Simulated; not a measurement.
Predict the output of the script below (the Python package of the program (0.2.0)).

`c2h8b2o_opt.py`
```python
'''Relax the C2H8B2O molecule.'''

import logging
import sys

import dft as az
from ase import Atoms
import numpy as np

logging.basicConfig(stream=sys.stdout, format='[%(levelname)s] %(message)s')
log = logging.getLogger('calc')
log.setLevel(logging.INFO)


def main() -> None:
    atoms = Atoms(['B', 'C', 'C', 'B', 'O', 'H', 'H', 'H', 'H', 'H', 'H', 'H', 'H'], positions=[
        (-1.1579, -0.0945, 1.61),
        (-0.0574, -0.6054, 0.6439),
        (0.2173, 0.3696, -0.5227),
        (1.5831, -0.1249, -1.3531),
        (-0.8471, 0.4492, -1.3958),
        (-1.0657, 0.9942, 2.1619),
        (-2.1783, -0.6622, 1.7438),
        (-0.3294, -1.5726, 0.2345),
        (0.8578, -0.7316, 1.3123),
        (0.5172, 1.3739, -0.0787),
        (1.8839, 0.5016, -2.2459),
        (2.0861, -1.1315, -1.052),
        (-1.4892, 1.1995, -1.0434),
    ])
    geometry = az.Crystal.molecule_from_ase(atoms)

    base = (
        geometry.calculation()
        .basis(gaussian='def2-SVP')
        .functional('pbe0', dispersion='d3bj')
    )
    symbols = [site.symbol for site in geometry.cartesian_sites]
    start = np.array([site.position_ang for site in geometry.cartesian_sites], dtype=float)
    def progress(event):
        if event['event'] == 'relax_step':
            row = event['data']
            log.info(f'step {row["step"]:3d}  E = {row["lagrangian_ev"]:.6f} eV  max force {row["allowed_force_max_ev_ang"]:.4f} eV/A')


    report = base.relax(force_tolerance=0.005).session().plan().execute(on_event=progress).report
    end = np.array(report['positions_ang'])

    log.info('reference energy %16.6f eV' % report['reference_energy_ev'])
    log.info('total energy     %16.6f eV' % report['free_energy_ev'])
    print('occupied (up, down):', report['n_occupied'], ' virtual:', report['n_virtual'], ' frozen:', report['n_frozen'])

    log.info('bond        before    after (A)')
    for i, j in [(0, 1), (0, 5), (0, 6), (1, 2), (1, 7), (1, 8), (2, 3), (2, 4), (2, 9), (3, 10), (3, 11), (4, 12)]:
        d0, d1 = (np.linalg.norm(xyz[i] - xyz[j]) for xyz in (start, end))
        print(f'{symbols[i]}{i}-{symbols[j]}{j}'.ljust(10), f'{d0:8.4f} {d1:8.4f}')

    charges = report['charge_distribution']
    print('dipole moment', round(4.803205 * float(np.linalg.norm(charges['dipole_moment_e_ang'])), 3), 'D')
    print('Mulliken:', [(s, round(q, 3)) for s, q in zip(symbols, charges['mulliken_charges_e'])])


if __name__ == '__main__':
    main()
```

Running `python c2h8b2o_opt.py` prints:
```text
[INFO] step   1  E = -5590.634814 eV  max force 3.0323 eV/A
[INFO] step   2  E = -5590.969287 eV  max force 1.8391 eV/A
[INFO] step   3  E = -5591.156394 eV  max force 0.4781 eV/A
[INFO] step   4  E = -5591.230060 eV  max force 0.2069 eV/A
[INFO] step   5  E = -5591.301851 eV  max force 0.6909 eV/A
[INFO] step   6  E = -5591.333954 eV  max force 0.7373 eV/A
[INFO] step   7  E = -5591.388554 eV  max force 0.4321 eV/A
[INFO] step   8  E = -5591.392335 eV  max force 0.4447 eV/A
[INFO] step   9  E = -5591.416331 eV  max force 0.1425 eV/A
[INFO] step  10  E = -5591.419346 eV  max force 0.0993 eV/A
[INFO] step  11  E = -5591.419738 eV  max force 0.0741 eV/A
[INFO] step  12  E = -5591.421389 eV  max force 0.0294 eV/A
[INFO] step  13  E = -5591.421715 eV  max force 0.0143 eV/A
[INFO] step  14  E = -5591.421784 eV  max force 0.0243 eV/A
[INFO] step  15  E = -5591.421857 eV  max force 0.0118 eV/A
[INFO] step  16  E = -5591.421856 eV  max force 0.0181 eV/A
[INFO] step  17  E = -5591.421874 eV  max force 0.0032 eV/A
[INFO] reference energy     -5591.216652 eV
[INFO] total energy         -5591.421903 eV
occupied (up, down): [19, 19]  virtual: [91, 91]  frozen: 0
[INFO] bond        before    after (A)
B0-C1        1.5510   1.5524
B0-H5        1.2241   1.2154
B0-H6        1.1753   1.2093
C1-C2        1.5450   1.5371
C1-H7        1.0849   1.1150
C1-H8        1.1403   1.1034
C2-B3        1.6732   1.5528
C2-O4        1.3790   1.4013
C2-H9        1.1383   1.1318
B3-H10       1.1314   1.2068
B3-H11       1.1649   1.2103
O4-H12       1.0485   0.9643
dipole moment 1.655 D
Mulliken: [('B', 0.047), ('C', -0.145), ('C', 0.105), ('B', 0.042), ('O', -0.313), ('H', -0.046), ('H', -0.009), ('H', 0.081), ('H', 0.066), ('H', 0.043), ('H', -0.008), ('H', -0.031), ('H', 0.169)]
```

What to keep in mind:
- Total energies depend on the basis set; only differences at equal settings carry meaning.
- The end point is the stationary point reached from this start; no frequency run checks that it is a minimum, and the basis set is modest.
- Total less reference energy is the dispersion correction.
- Wall time of the script: 110 s on 1 thread of Intel(R) Xeon(R) Platinum 8259CL CPU @ 2.50GHz (Skylake/Cascade Lake) (shared host), peak memory 0.32 GiB.

(Lines on the test bed's own set-up are left out of the output.)
